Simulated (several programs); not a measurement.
# AsSI (Janus 2H monolayer) from semi-empirical methods to plane-wave DFT

A free-standing Janus 2H monolayer of AsSI, relaxed with r2SCAN in the unnamed code, was computed with several methods. The sheet's in-plane cell has a = 3.724 Å, b = 3.724 Å (γ = 120.0°), and its outermost atoms lie 3.55 Å apart along the normal. As is surrounded by 3 S at 2.56 Å and 3 I at 3.05 Å; S is surrounded by 3 As at 2.56 Å; I is surrounded by 3 As at 3.05 Å. Note: simulated data, non-magnetic, for a generated structure that need not be the stable one.

```cif
data_structure
_symmetry_space_group_name_H-M 'P 1'
_symmetry_Int_Tables_number 1
_cell_length_a 3.7237
_cell_length_b 3.7237
_cell_length_c 30.0901
_cell_angle_alpha 90.000
_cell_angle_beta 90.000
_cell_angle_gamma 120.000
_cell_volume 361.32
loop_
_atom_site_label
_atom_site_type_symbol
_atom_site_fract_x
_atom_site_fract_y
_atom_site_fract_z
_atom_site_occupancy
As1 As 0.33333 0.66667 0.30772 1
S1 S 0.66667 0.33333 0.35380 1
I1 I 0.66667 0.33333 0.23578 1
```
The sheet repeats along a and b alone.

Gaps and times are for a single point on this cell. Times are rough, from shared hosts (Arm Neoverse V1; Arm Neoverse V2), and each method has its own mesh and cell size. PM6 (MOPAC), PM7 (MOPAC), GFN1-xTB (tblite), GFN2-xTB (tblite) treat a cluster of cells at its zone centre, which samples few k points: where these miss a band edge, the gap comes out too large for that reason alone. Gaps from k meshes are read at a limited set of points (mesh, symmetry points, PBE's band edges), so each method's own least gap may be somewhat smaller. xTB and the PM methods were fitted mostly to molecules, and can miss a solid's gap by electronvolts. Minimal bases can be far off for gaps. Times of the plane-wave rungs are withheld (a dash), since they come from other jobs, hosts and meshes; the meshes of hybrids and Hartree-Fock don't converge their gaps to the digits shown. GLLB-SC's gap includes the derivative discontinuity. d marks a direct gap, i an indirect one (no mark: not told apart).

```
                          method              kind  gap (eV)  atoms computed  processor time
               GFN1-xTB (tblite)     tight binding      1.66         cluster               –
               GFN2-xTB (tblite)     tight binding      1.43         cluster               –
                     PM7 (MOPAC)    semi-empirical      5.94         cluster               –
                     PM6 (MOPAC)    semi-empirical      4.23         cluster               –
          PBE/single zeta (GPAW)       small basis    0.93 i               3               –
light PBE (260 eV, its own mesh)  light plane-wave    0.54 i               3           5.4 s
                             PBE         semilocal    0.54 i               3               –
                             LDA         semilocal    0.46 i               3               –
                          r2SCAN         semilocal    0.72 i               3               –
                  GLLB-SC (GPAW)   model potential      1.05               3               –
                         PBE+SOC         semilocal    0.24 i               3               –
                         LC-ωPBE            hybrid    4.98 i               3               –
                           HSE06            hybrid    1.01 i               3               –
                            PBE0            hybrid    1.66 i               3               –
                         r2SCANh            hybrid    1.13 i               3               –
```

Against HSE06 (1.01 eV) the nearest gap at the points sampled is that of GLLB-SC (GPAW) (+0.03 eV) and the farthest that of PM7 (MOPAC) (+4.92 eV). HSE06 is only a yardstick of convenience, and nearness to it can be luck.

Only the rows marked +SOC include spin-orbit coupling.
